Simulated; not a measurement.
# LiW: a trial structure relaxed, part 3 of 4

Where does LiW go from the start given, PbS type (C2/m, No. 12)?

DFT PBE, scalar-relativistic, plane waves, PAW. Earlier steps stand in the parts before.

## 4. Rough relaxation on the coarse mesh

The input, input.yaml:

```yaml
crystal:
  lattice:
    - [2.3122257492, -2.3001652417, 0.0]
    - [2.3122257492, 2.3001652417, 0.0]
    - [-0.0115532598, 0.0, 6.192254424]
  atoms:
    - { symbol: Li, position: [0.7465544204, 0.7465544204, 0.8808066234] }
    - { symbol: Li, position: [0.2534455796, 0.2534455796, 0.1191933766] }
    - { symbol: W, position: [0.2403835523, 0.2403835523, 0.5946778837] }
    - { symbol: W, position: [0.7596164477, 0.7596164477, 0.4053221163] }
basis:
  ecutwfc: 420
kpoints:
  mp_grid: { grid: [6, 6, 4] }
hamiltonian:
  xc: pbe
scf:
  occupations: { method: gaussian, width: 0.1 }
  lower_state_search: "off"
output:
  forces: true
  stress: true
  eigenvalues: true
relax:
  adjacent_minimum: "off"
  f_tol: 0.04
  max_steps: 70
  cell: { stress_tol: 0.4 }
```

Command:

```bash
$ dft run input.yaml --threads 1 --pin off --max-ram 2560MiB --backend cpu --events-out ev --progress --plain --runs-dir out
```

What it wrote:

```text
Warning: RAYON_NUM_THREADS=1 ignored (pool sized by the plan → 1); use --threads N
Engine: dft, aarch64-unknown-linux-gnu
Pseudopotentials: kind: paw
Pseudopotential: Li, paw, valence charge 3, recommended cutoff 420 eV (normal), Li.paw
Pseudopotential: W, paw, valence charge 14, recommended cutoff 420 eV (normal), W.paw
Functional definition: PBE
  parameter kappa = 0.804
  parameter beta = 0.06672455060314922
  exchange = pbe_x(kappa = kappa, mu = beta*pi^2/3)
  correlation = pbe_c(beta = beta)
Crystal: 4 atoms, lattice volume = 65.867 Å³
Basis set: ecut = 420 eV, 1293 PW (Γ), exchange–correlation on 48×48×90 points (8 copies of the dense FFT grid, shifted against one another)
Bands: 21, of which v1, the nominal top of the filled ones, is band 17 counted from 1 (16 counted from 0)
Symmetry: 4 space group operations
Space group: C2/m (ITA 12), of the structure as read, at distance tolerance 4.0e-5 Å
k-points: 47 of 144
Non-local potential: Li, projectors of the file, l = 0: 3, l = 1: 2, l = 2: 1
Non-local potential: W, projectors of the file, l = 0: 3, l = 1: 2, l = 2: 2, l = 3: 1
PAW form: soft (Blöchl's): semilocal exchange-correlation on the pseudo side does not see the compensation charge
PAW one-centre angular grid: Li, 110 points (default); XC on 64 Gauss nodes
PAW one-centre angular grid: W, 590 points (default); XC on 64 Gauss nodes
Initial density: superposition of atomic densities (neutral atoms: chi_scale 0, normalization atom), corrected by the library's trained network
Initial wavefunctions: pseudopotential atomic-orbital guess
Functional: x = pbe(κ = 0.804, μ = 0.2195149727645171), c = pbe(β = 0.06672455060314922)
SCF iter   1: F=—  HF=-21176.898064 eV  |F-HF|=—  |Δ(HF+E_count)|=         —  Δρ=5.86e-3  dr2=8.02e-2  ethr=1.77e-3  ⟨swp⟩=4.5  Hψ=4296  notcnv=0
preconditioner: auto → Kerker (q_TF=auto, 2.444 Å⁻¹)  [metal: Δε(μ)=0.024 eV  Ē_g=4.121 eV  σ=0.100 eV  W_gap=0.14  n_scr=16 (ndim 8)  ℏωp=17.1 eV  f_vac=0.000  D(μ)=3.63/eV (n_scr^D=38)]
SCF iter   2: F=—  HF=-21176.890972 eV  |F-HF|=—  |Δ(HF+E_count)|=   7.09e-3  Δρ=3.44e-3  dr2=2.98e-2  ethr=2.36e-4  ⟨swp⟩=1.0  Hψ=1363  notcnv=0
SCF iter   3: F=—  HF=-21176.886726 eV  |F-HF|=—  |Δ(HF+E_count)|=   4.25e-3  Δρ=4.31e-4  dr2=2.02e-4  ethr=8.76e-5  ⟨swp⟩=2.0  Hψ=1166  notcnv=0
SCF iter   4: F=—  HF=-21176.886663 eV  |F-HF|=—  |Δ(HF+E_count)|=   6.31e-5  Δρ=1.13e-4  dr2=1.77e-5  ethr=5.95e-7  ⟨swp⟩=2.2  Hψ=1379  notcnv=0
SCF iter   5: F=—  HF=-21176.886642 eV  |F-HF|=—  |Δ(HF+E_count)|=   2.10e-5  Δρ=3.05e-5  dr2=8.85e-7  ethr=5.21e-8  ⟨swp⟩=2.3  Hψ=1386  notcnv=0
SCF iter   6: F=-21176.886642 eV  HF=-21176.886642 eV  |F-HF|=9.46e-10  |Δ(HF+E_count)|=   1.43e-7  Δρ=7.79e-6  dr2=4.30e-8  ethr=2.94e-10  ⟨swp⟩=6.0  Hψ=4203  notcnv=0
SCF 1 converged in 6 iterations: F = -21176.886642 eV  dr2 = 4.30e-8
relax step   1: F+E_penalty+E_count = -21176.88664223 eV  Δ(F+E_penalty+E_count) = +0.000e0 eV  max|allowed force component| = 1.444e-1 eV/Å  Δτ_max = 0.0000 Å  P = -0.036 GPa  Ω = 65.867 Å³  (6 SCF iters, dr2 threshold 1.00e-7 eV, accepted)
Crystal: 4 atoms, lattice volume = 66.160 Å³
Basis set: ecut = 420 eV, 1301 PW (Γ), exchange–correlation on 48×48×90 points (8 copies of the dense FFT grid, shifted against one another)
Initial density: handed on by an earlier stage of this run
Initial wavefunctions: those handed on with the density
iter 1 solved again at ethr=6.62e-5 eV; its pass at ethr=3.10e-3 eV (dr2=2.25e-2 eV) is discarded
SCF iter   1: F=—  HF=-21176.894255 eV  |F-HF|=—  |Δ(HF+E_count)|=         —  Δρ=3.15e-3  dr2=2.25e-2  ethr=6.62e-5  ⟨swp⟩=1.0  Hψ=4960  notcnv=0
preconditioner: auto → Kerker (q_TF=auto, 2.442 Å⁻¹)  [metal: Δε(μ)=0.007 eV  Ē_g=4.170 eV  σ=0.100 eV  W_gap=0.04  n_scr=16 (ndim 8)  ℏωp=17.1 eV  f_vac=0.000  D(μ)=3.83/eV (n_scr^D=38)]
SCF iter   2: F=—  HF=-21176.892474 eV  |F-HF|=—  |Δ(HF+E_count)|=   1.78e-3  Δρ=1.80e-3  dr2=8.16e-3  ethr=6.61e-5  ⟨swp⟩=1.0  Hψ=987  notcnv=0
SCF iter   3: F=—  HF=-21176.891329 eV  |F-HF|=—  |Δ(HF+E_count)|=   1.15e-3  Δρ=2.99e-4  dr2=1.81e-4  ethr=2.40e-5  ⟨swp⟩=1.9  Hψ=1077  notcnv=0
SCF iter   4: F=—  HF=-21176.891280 eV  |F-HF|=—  |Δ(HF+E_count)|=   4.92e-5  Δρ=8.45e-5  dr2=5.43e-6  ethr=5.33e-7  ⟨swp⟩=2.1  Hψ=1186  notcnv=0
iter 5 did not close the SCF: its close was put off for the readings that it lacked (scf_convergence_deferred on its scf_iter line)
SCF iter   5: F=-21176.891279 eV  HF=-21176.891279 eV  |F-HF|=5.14e-8  |Δ(HF+E_count)|=   2.84e-7  Δρ=1.77e-5  dr2=2.77e-7  ethr=1.60e-8  ⟨swp⟩=2.2  Hψ=1357  notcnv=0
SCF iter   6: F=-21176.891279 eV  HF=-21176.891279 eV  |F-HF|=1.13e-10  |Δ(HF+E_count)|=   2.21e-8  Δρ=4.11e-6  dr2=1.00e-8  ethr=8.15e-10  ⟨swp⟩=3.1  Hψ=3711  notcnv=0
the search or the solves at the SCF's close seem to have found levels that the self-consistency loop had missed (the run counts 2). By its estimate they hold under 1e-12 electrons; where the run keeps them, the occupations were computed again with them
SCF 2 converged in 6 iterations: F = -21176.891279 eV  dr2 = 1.00e-8
relax step   2: F+E_penalty+E_count = -21176.89127930 eV  Δ(F+E_penalty+E_count) = -4.637e-3 eV  max|allowed force component| = 1.304e-1 eV/Å  Δτ_max = 0.0312 Å  P = +0.578 GPa  Ω = 66.160 Å³  energy of the carried Pulay correction = -6.085e-5 eV  (6 SCF iters, dr2 threshold 4.00e-7 eV, accepted)
Crystal: 4 atoms, lattice volume = 66.823 Å³
Basis set: ecut = 420 eV, 1311 PW (Γ), exchange–correlation on 48×48×90 points (8 copies of the dense FFT grid, shifted against one another)
iter 1 solved again at ethr=1.73e-5 eV; its pass at ethr=3.10e-3 eV (dr2=5.87e-3 eV) is discarded
SCF iter   1: F=—  HF=-21176.895956 eV  |F-HF|=—  |Δ(HF+E_count)|=         —  Δρ=2.69e-3  dr2=5.87e-3  ethr=1.73e-5  ⟨swp⟩=1.0  Hψ=4929  notcnv=0
preconditioner: auto → Kerker (q_TF=auto, 2.438 Å⁻¹)  [metal: Δε(μ)=0.023 eV  Ē_g=4.155 eV  σ=0.100 eV  W_gap=0.13  n_scr=16 (ndim 8)  ℏωp=17.0 eV  f_vac=0.000  D(μ)=3.89/eV (n_scr^D=38)]
SCF iter   2: F=—  HF=-21176.895231 eV  |F-HF|=—  |Δ(HF+E_count)|=   7.25e-4  Δρ=1.51e-3  dr2=2.03e-3  ethr=1.73e-5  ⟨swp⟩=1.0  Hψ=987  notcnv=0
SCF iter   3: F=—  HF=-21176.894886 eV  |F-HF|=—  |Δ(HF+E_count)|=   3.45e-4  Δρ=1.67e-4  dr2=4.09e-5  ethr=5.96e-6  ⟨swp⟩=2.0  Hψ=1279  notcnv=0
SCF iter   4: F=—  HF=-21176.894881 eV  |F-HF|=—  |Δ(HF+E_count)|=   5.94e-6  Δρ=4.05e-5  dr2=1.94e-6  ethr=1.20e-7  ⟨swp⟩=2.3  Hψ=1423  notcnv=0
iter 5 did not close the SCF: its close was put off for the readings that it lacked (scf_convergence_deferred on its scf_iter line)
SCF iter   5: F=-21176.894880 eV  HF=-21176.894880 eV  |F-HF|=1.99e-9  |Δ(HF+E_count)|=   2.82e-7  Δρ=1.22e-5  dr2=1.07e-7  ethr=5.71e-9  ⟨swp⟩=2.4  Hψ=1577  notcnv=0
SCF iter   6: F=-21176.894880 eV  HF=-21176.894880 eV  |F-HF|=1.38e-10  |Δ(HF+E_count)|=   7.06e-9  Δρ=2.88e-6  dr2=6.97e-9  ethr=3.14e-10  ⟨swp⟩=2.1  Hψ=3330  notcnv=0
SCF 3 converged in 6 iterations: F = -21176.894880 eV  dr2 = 6.97e-9
relax step   3: F+E_penalty+E_count = -21176.89488027 eV  Δ(F+E_penalty+E_count) = -3.601e-3 eV  max|allowed force component| = 8.826e-2 eV/Å  Δτ_max = 0.0164 Å  P = -0.066 GPa  Ω = 66.823 Å³  energy of the carried Pulay correction = -1.977e-4 eV  (6 SCF iters, dr2 threshold 4.00e-7 eV, accepted)
Crystal: 4 atoms, lattice volume = 67.658 Å³
Basis set: ecut = 420 eV, 1327 PW (Γ), exchange–correlation on 48×48×90 points (8 copies of the dense FFT grid, shifted against one another)
iter 1 solved again at ethr=5.44e-5 eV; its pass at ethr=3.10e-3 eV (dr2=1.85e-2 eV) is discarded
SCF iter   1: F=—  HF=-21176.893404 eV  |F-HF|=—  |Δ(HF+E_count)|=         —  Δρ=6.17e-3  dr2=1.87e-2  ethr=5.44e-5  ⟨swp⟩=1.1  Hψ=5019  notcnv=0
preconditioner: auto → Kerker (q_TF=auto, 2.433 Å⁻¹)  [metal: Δε(μ)=0.008 eV  Ē_g=4.189 eV  σ=0.100 eV  W_gap=0.05  n_scr=16 (ndim 8)  ℏωp=16.9 eV  f_vac=0.000  D(μ)=3.67/eV (n_scr^D=38)]
SCF iter   2: F=—  HF=-21176.890473 eV  |F-HF|=—  |Δ(HF+E_count)|=   2.93e-3  Δρ=3.42e-3  dr2=6.05e-3  ethr=5.44e-5  ⟨swp⟩=1.0  Hψ=987  notcnv=0
SCF iter   3: F=—  HF=-21176.889269 eV  |F-HF|=—  |Δ(HF+E_count)|=   1.20e-3  Δρ=3.03e-4  dr2=7.75e-5  ethr=1.78e-5  ⟨swp⟩=2.0  Hψ=1285  notcnv=0
SCF iter   4: F=—  HF=-21176.889269 eV  |F-HF|=—  |Δ(HF+E_count)|=   2.27e-7  Δρ=7.66e-5  dr2=7.46e-6  ethr=2.28e-7  ⟨swp⟩=2.4  Hψ=1622  notcnv=0
SCF iter   5: F=—  HF=-21176.889268 eV  |F-HF|=—  |Δ(HF+E_count)|=   8.65e-7  Δρ=2.34e-5  dr2=4.50e-7  ethr=2.19e-8  ⟨swp⟩=2.1  Hψ=1342  notcnv=0
SCF iter   6: F=-21176.889268 eV  HF=-21176.889268 eV  |F-HF|=2.20e-9  |Δ(HF+E_count)|=   1.39e-8  Δρ=6.28e-6  dr2=3.62e-8  ethr=1.18e-9  ⟨swp⟩=5.7  Hψ=3769  notcnv=0
the search or the solves at the SCF's close seem to have found levels that the self-consistency loop had missed (the run counts 1). By its estimate they hold under 1e-12 electrons; where the run keeps them, the occupations were computed again with them
SCF 4 converged in 6 iterations: F = -21176.889268 eV  dr2 = 3.62e-8
relax step   4: F+E_penalty+E_count = -21176.88926843 eV  Δ(F+E_penalty+E_count) = +5.612e-3 eV  max|allowed force component| = 3.737e-1 eV/Å  Δτ_max = 0.0415 Å  P = +0.313 GPa  Ω = 67.658 Å³  energy of the carried Pulay correction = -3.680e-4 eV  (6 SCF iters, dr2 threshold 4.00e-7 eV, rejected (line search))
Crystal: 4 atoms, lattice volume = 66.886 Å³
iter 1 solved again at ethr=3.59e-5 eV; its pass at ethr=3.10e-3 eV (dr2=1.22e-2 eV) is discarded
SCF iter   1: F=—  HF=-21176.899326 eV  |F-HF|=—  |Δ(HF+E_count)|=         —  Δρ=4.26e-3  dr2=1.23e-2  ethr=3.59e-5  ⟨swp⟩=1.1  Hψ=4919  notcnv=0
preconditioner: auto → Kerker (q_TF=auto, 2.437 Å⁻¹)  [metal: Δε(μ)=0.031 eV  Ē_g=4.156 eV  σ=0.100 eV  W_gap=0.17  n_scr=16 (ndim 8)  ℏωp=17.0 eV  f_vac=0.000  D(μ)=3.83/eV (n_scr^D=38)]
SCF iter   2: F=—  HF=-21176.897767 eV  |F-HF|=—  |Δ(HF+E_count)|=   1.56e-3  Δρ=2.37e-3  dr2=4.13e-3  ethr=3.59e-5  ⟨swp⟩=1.0  Hψ=987  notcnv=0
SCF iter   3: F=—  HF=-21176.897065 eV  |F-HF|=—  |Δ(HF+E_count)|=   7.02e-4  Δρ=2.45e-4  dr2=8.17e-5  ethr=1.21e-5  ⟨swp⟩=2.0  Hψ=1277  notcnv=0
SCF iter   4: F=—  HF=-21176.897053 eV  |F-HF|=—  |Δ(HF+E_count)|=   1.22e-5  Δρ=6.32e-5  dr2=4.47e-6  ethr=2.40e-7  ⟨swp⟩=2.3  Hψ=1390  notcnv=0
SCF iter   5: F=—  HF=-21176.897054 eV  |F-HF|=—  |Δ(HF+E_count)|=   1.26e-6  Δρ=1.78e-5  dr2=2.56e-7  ethr=1.31e-8  ⟨swp⟩=1.9  Hψ=1186  notcnv=0
SCF iter   6: F=—  HF=-21176.897052 eV  |F-HF|=—  |Δ(HF+E_count)|=   2.04e-6  Δρ=4.77e-6  dr2=2.01e-8  ethr=7.53e-10  ⟨swp⟩=2.3  Hψ=1510  notcnv=0
SCF iter   7: F=-21176.897052 eV  HF=-21176.897052 eV  |F-HF|=1.78e-10  |Δ(HF+E_count)|=   1.45e-9  Δρ=1.06e-6  dr2=1.09e-9  ethr=7.53e-12  ⟨swp⟩=4.7  Hψ=3360  notcnv=0
the search or the solves at the SCF's close seem to have found levels that the self-consistency loop had missed (the run counts 3). By its estimate they hold under 1e-12 electrons; where the run keeps them, the occupations were computed again with them
SCF 5 converged in 7 iterations: F = -21176.897052 eV  dr2 = 1.09e-9
relax step   5: F+E_penalty+E_count = -21176.89705222 eV  Δ(F+E_penalty+E_count) = -2.172e-3 eV  max|allowed force component| = 4.457e-2 eV/Å  Δτ_max = 0.0120 Å  P = -0.134 GPa  Ω = 66.886 Å³  energy of the carried Pulay correction = -2.105e-4 eV  (7 SCF iters, accepted)
Crystal: 4 atoms, lattice volume = 66.789 Å³
iter 1 solved again at ethr=4.56e-6 eV; its pass at ethr=3.10e-3 eV (dr2=1.55e-3 eV) is discarded
SCF iter   1: F=—  HF=-21176.897971 eV  |F-HF|=—  |Δ(HF+E_count)|=         —  Δρ=1.67e-3  dr2=1.60e-3  ethr=4.56e-6  ⟨swp⟩=2.7  Hψ=4795  notcnv=0
preconditioner: auto → Kerker (q_TF=auto, 2.438 Å⁻¹)  [metal: Δε(μ)=0.040 eV  Ē_g=4.162 eV  σ=0.100 eV  W_gap=0.22  n_scr=16 (ndim 8)  ℏωp=17.0 eV  f_vac=0.000  D(μ)=3.70/eV (n_scr^D=38)]
SCF iter   2: F=—  HF=-21176.897731 eV  |F-HF|=—  |Δ(HF+E_count)|=   2.40e-4  Δρ=9.12e-4  dr2=4.95e-4  ethr=4.56e-6  ⟨swp⟩=1.0  Hψ=987  notcnv=0
SCF iter   3: F=—  HF=-21176.897624 eV  |F-HF|=—  |Δ(HF+E_count)|=   1.06e-4  Δρ=7.81e-5  dr2=7.10e-6  ethr=1.46e-6  ⟨swp⟩=2.0  Hψ=1274  notcnv=0
SCF iter   4: F=—  HF=-21176.897621 eV  |F-HF|=—  |Δ(HF+E_count)|=   3.70e-6  Δρ=2.49e-5  dr2=5.08e-7  ethr=2.09e-8  ⟨swp⟩=2.0  Hψ=1314  notcnv=0
iter 5 did not close the SCF: its close was put off for the readings that it lacked (scf_convergence_deferred on its scf_iter line)
SCF iter   5: F=-21176.897621 eV  HF=-21176.897621 eV  |F-HF|=1.11e-8  |Δ(HF+E_count)|=   9.55e-8  Δρ=6.23e-6  dr2=4.29e-8  ethr=1.49e-9  ⟨swp⟩=2.3  Hψ=1667  notcnv=0
SCF iter   6: F=-21176.897621 eV  HF=-21176.897621 eV  |F-HF|=2.18e-10  |Δ(HF+E_count)|=   4.74e-9  Δρ=1.52e-6  dr2=1.63e-9  ethr=1.26e-10  ⟨swp⟩=2.4  Hψ=3278  notcnv=0
SCF 6 converged in 6 iterations: F = -21176.897621 eV  dr2 = 1.63e-9
relax step   6: F+E_penalty+E_count = -21176.89762051 eV  Δ(F+E_penalty+E_count) = -5.683e-4 eV  max|allowed force component| = 5.346e-3 eV/Å  Δτ_max = 0.0093 Å  P = -0.041 GPa  Ω = 66.789 Å³  energy of the carried Pulay correction = -1.906e-4 eV  (6 SCF iters, dr2 threshold 1.24e-7 eV, accepted)
Initial wavefunctions: pseudopotential atomic-orbital guess (no wavefunctions were taken with the density)
iter 1 solved again at ethr=3.67e-7 eV; its pass at ethr=3.10e-3 eV (dr2=1.25e-4 eV) is discarded
SCF iter   1: F=—  HF=-21176.897758 eV  |F-HF|=—  |Δ(HF+E_count)|=         —  Δρ=1.34e-4  dr2=3.37e-7  ethr=3.67e-7  ⟨swp⟩=3.0  Hψ=6321  notcnv=0
preconditioner: auto → Kerker (q_TF=auto, 2.438 Å⁻¹)  [metal: Δε(μ)=0.043 eV  Ē_g=4.163 eV  σ=0.100 eV  W_gap=0.23  n_scr=16 (ndim 8)  ℏωp=17.0 eV  f_vac=0.000  D(μ)=3.69/eV (n_scr^D=38)]
SCF iter   2: F=—  HF=-21176.897800 eV  |F-HF|=—  |Δ(HF+E_count)|=   4.27e-5  Δρ=6.81e-5  dr2=8.92e-8  ethr=9.92e-10  ⟨swp⟩=2.0  Hψ=1699  notcnv=0
iter 3 did not close the SCF: its close was put off for the readings that it lacked (scf_convergence_deferred on its scf_iter line)
SCF iter   3: F=-21176.897816 eV  HF=-21176.897816 eV  |F-HF|=2.64e-9  |Δ(HF+E_count)|=   1.58e-5  Δρ=1.45e-6  dr2=6.76e-10  ethr=2.62e-10  ⟨swp⟩=2.0  Hψ=1669  notcnv=0
iter 4 did not close the SCF: its close was put off for the readings that it lacked (scf_convergence_deferred on its scf_iter line)
SCF iter   4: F=-21176.897816 eV  HF=-21176.897816 eV  |F-HF|=7.64e-11  |Δ(HF+E_count)|=   2.87e-9  Δρ=4.96e-7  dr2=2.27e-10  ethr=1.99e-12  ⟨swp⟩=2.1  Hψ=1462  notcnv=0
iter 5 did not close the SCF: its close was put off for the readings that it lacked (scf_convergence_deferred on its scf_iter line)
SCF iter   5: F=-21176.897816 eV  HF=-21176.897816 eV  |F-HF|=7.28e-12  |Δ(HF+E_count)|=  1.09e-11  Δρ=1.09e-7  dr2=2.12e-11  ethr=1.00e-12  ⟨swp⟩=1.3  Hψ=1001  notcnv=0
SCF iter   6: F=-21176.897816 eV  HF=-21176.897816 eV  |F-HF|=7.28e-12  |Δ(HF+E_count)|=  7.28e-12  Δρ=2.85e-8  dr2=1.09e-12  ethr=1.00e-12  ⟨swp⟩=1.3  Hψ=2182  notcnv=0
SCF 7 converged in 6 iterations: F = -21176.897816 eV  dr2 = 1.09e-12
relax step   7: F+E_penalty+E_count = -21176.89781616 eV  Δ(F+E_penalty+E_count) = -1.956e-4 eV  max|allowed force component| = 5.329e-3 eV/Å  Δτ_max = 0.0000 Å  P = -0.040 GPa  Ω = 66.789 Å³  stress off target by 1.09e-1 GPa  SCF on the basis re-selected at this cell (its energy is not comparable with the rows above)  (6 SCF iters)
basis re-selected at this cell: Δ(F+E_penalty+E_count) = -1.956e-4 eV, ΔP = +0.000 GPa vs the last step (what re-selecting the basis moved, of the pressure what is left beyond the Pulay correction that the steps carried, after the strain that the cell walked since its last selection, with what the two solves' SCF thresholds leave and, on support functions, any second-order correction that the steps lacked; it is no measure of the basis error at this ecutwfc). This SCF's stress stands 1.09e-1 GPa from its target on what of the cell is left free (relax.cell.stress_tol is 4.00e-1 GPa) and its largest allowed force component is 5.33e-3 eV/Å (relax.f_tol is 4.00e-2 eV/Å): within both
SCF converged after 6 iterations
Free energy (F): -21176.897816 eV
Harris-Foulkes:  -21176.897816 eV  (|F-HF|=7.28e-12)
Internal energy: -21176.879350 eV  (E = F + TS)
E sigma→0 (E₀):  -21176.888583 eV
Entropy (-TS):   -0.018466 eV (-4.617 meV/atom)
Fermi energy:    11.061132 eV
--- Per-component energies (eV) ---
  E_band       = -587.746088
  E_kinetic    = 940.473244
  E_local      = -3219.646757  (includes V_loc(G=0)·N_el)
  E_nonlocal   = -60.893626
  E_hartree    = 1264.569117
  E_xc         = -552.076449
  E_vxc        = -501.027262  (∫ρ·V_xc dr)
  E_paw        = -17167.740996  (= ΣΔE_a)
  E_vpaw       = -275.789855  (= ΣTr[D̂ρ^β])
  E_aug_tail   = -0.000090  (compensation charges beyond the density's cutoff)
  E_ewald      = -2381.563794
  E_smearing   = -0.018466  (= −TS)
  E_closure    = -0.000000  (closes the sum)
  Σ components = -21176.897816   (vs F -21176.897816, Δ=0.00e0)
--- Forces (eV/Å), atoms counted from 1 ---
  atom   1  Li     0.00177583    -0.00000000    -0.00502247
  atom   2  Li    -0.00177583     0.00000000     0.00502247
  atom   3  W     -0.00532946    -0.00000000    -0.00283257
  atom   4  W      0.00532946     0.00000000     0.00283257
  max |Σ_I F_I| component: 8.67e-19 eV/Å
--- Stress (GPa, compression-positive) ---
       -0.022586       0.000000      -0.002010
        0.000000       0.009948      -0.000000
       -0.002010      -0.000000      -0.108851
  P = ⅓ Tr σ = -0.0405 GPa (-0.405 kbar)
--- Band table (eV; the first three rows and the last of 47) ---
  k-point 0: bands = ["-62.5877", "-62.3431", "-34.3916", "-34.3557", "-27.1529", "-27.1521", "-26.9438", "-26.6251", "-26.1782", "-26.1772", "3.9111", "6.3887", "7.6617", "8.8157", "9.8620", "10.5608", "11.3330", "11.3342", "12.3242", "12.3249", "12.7528"]
  k-point 1: bands = ["-62.5877", "-62.3431", "-34.3918", "-34.3556", "-27.1529", "-27.1521", "-26.9438", "-26.6250", "-26.1782", "-26.1772", "3.9613", "6.3908", "7.5297", "8.5539", "9.8622", "10.8135", "11.3513", "11.3525", "12.2620", "12.2627", "12.7284"]
  k-point 2: bands = ["-62.5877", "-62.3431", "-34.3919", "-34.3554", "-27.1529", "-27.1521", "-26.9438", "-26.6249", "-26.1782", "-26.1772", "4.0151", "6.3930", "7.3684", "8.3996", "9.8625", "10.9729", "11.3716", "11.3728", "12.1996", "12.2004", "12.7043"]
  k-point 46: bands = ["-62.4541", "-62.4539", "-34.3671", "-34.3671", "-27.4699", "-27.4695", "-26.7599", "-26.7596", "-26.1507", "-26.1499", "7.6286", "7.6294", "9.5123", "9.5138", "9.6534", "9.6539", "12.1890", "12.1899", "13.0833", "13.0861", "14.2458"]
--- Relaxed structure (6 steps of the walk, 5 accepted, 1 SCFs on fresh bases) ---
  F+E_penalty+E_count = -21176.89781616 eV   max|allowed force component| = 5.329e-3 eV/Å   (the final SCF, on the basis selected at the relaxed cell)
  cell:  # Å, volume = 66.7886 Å³
    - [2.3061730634768733, -2.305701699681049, -0.006284846308867707]
    - [2.3061730634768733, 2.305701699681049, -0.006284846308867693]
    - [-0.02835414488790275, 1.9556774955499492e-17, 6.280330308402155]
  atoms:
    - { symbol: Li, position: [0.7508208976465091, 0.7508208976465091, 0.8768504376881259] }
    - { symbol: Li, position: [0.24917910235349072, 0.24917910235349072, 0.12314956231187416] }
    - { symbol: W, position: [0.2507445911504525, 0.2507445911504525, 0.5918737693044843] }
    - { symbol: W, position: [0.7492554088495477, 0.7492554088495477, 0.40812623069551573] }
```

Run time: 25 s. Hardware: 1 thread of Arm Neoverse V2, shared host; peak memory 0.35 GiB.

Step by step:

| step | energy from step 1 (eV/cell) | largest force component (eV/Å) | pressure (GPa) | volume (Å³) |
| --- | --- | --- | --- | --- |
| 1 | 0.0000 | 0.1444 | -0.04 | 65.87 |
| 2 | -0.0046 | 0.1304 | 0.58 | 66.16 |
| 3 | -0.0082 | 0.0883 | -0.07 | 66.82 |
| 4 | -0.0026 | 0.3737 | 0.31 | 67.66 |
| 5 | -0.0104 | 0.0446 | -0.13 | 66.89 |
| 6 | -0.0110 | 0.0053 | -0.04 | 66.79 |
| 7 | -0.0112 | 0.0053 | -0.04 | 66.79 |

Step 1 is the start. Step 7 repeats the geometry before it on a plane-wave basis chosen anew for that cell, so its energy need not be comparable with the rows above. Step 4 was tried and not accepted.

Lengths and angles in the start's conventional setting:

|  | before | after | change |
| --- | --- | --- | --- |
| a (Å) | 4.624 | 4.612 | -0.3 % |
| b (Å) | 4.600 | 4.611 | +0.2 % |
| c (Å) | 6.192 | 6.280 | +1.4 % |
| β (°) | 90.11 | 90.41 | +0.3 % |
| volume (Å³/atom) | 16.47 | 16.70 | +1.4 % |
| shortest distance (Å) | 2.512 | 2.577 | +2.6 % |
| space group (0.01 Å) | C2/m | C2/m | same |

The run keeps the 4 symmetry operations of the start, so it could not have lowered the symmetry.

(Part 3 of 4 ends here.)
